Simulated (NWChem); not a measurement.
Molecule: C$_{3}$H$_{4}$F$_{2}$; SMILES C/C(=C\F)F

Results from NWChem. Pople sets run with spherical d functions. Geometry: optimised at PBE0/def2-SVP. Ions are spin-unrestricted doublets at the neutral geometry; other ion states weren't tried. Functional: LC-ωPBE (HJS hole) with 6-31G*; rows give the range parameter ω in 1/bohr.

| range parameter (1/bohr) | vertical ionisation energy, ΔSCF (eV) | −ε(HOMO) (eV) | ΔSCF minus −ε(HOMO) (eV) |
|---|---|---|---|
| 0.15 | 9.06 | 7.38 | 1.68 |
| 0.20 | 9.11 | 7.93 | 1.18 |
| 0.30 | 9.23 | 8.79 | 0.44 |
| 0.35 | ? | ? | ? |
| 0.60 | 9.55 | 10.14 | -0.59 |

Task: What belongs in the gaps?

Result: 
- 0.35, vertical ionisation energy, ΔSCF (eV): 9.30
- 0.35, −ε(HOMO) (eV): 9.13
- 0.35, ΔSCF minus −ε(HOMO) (eV): 0.17
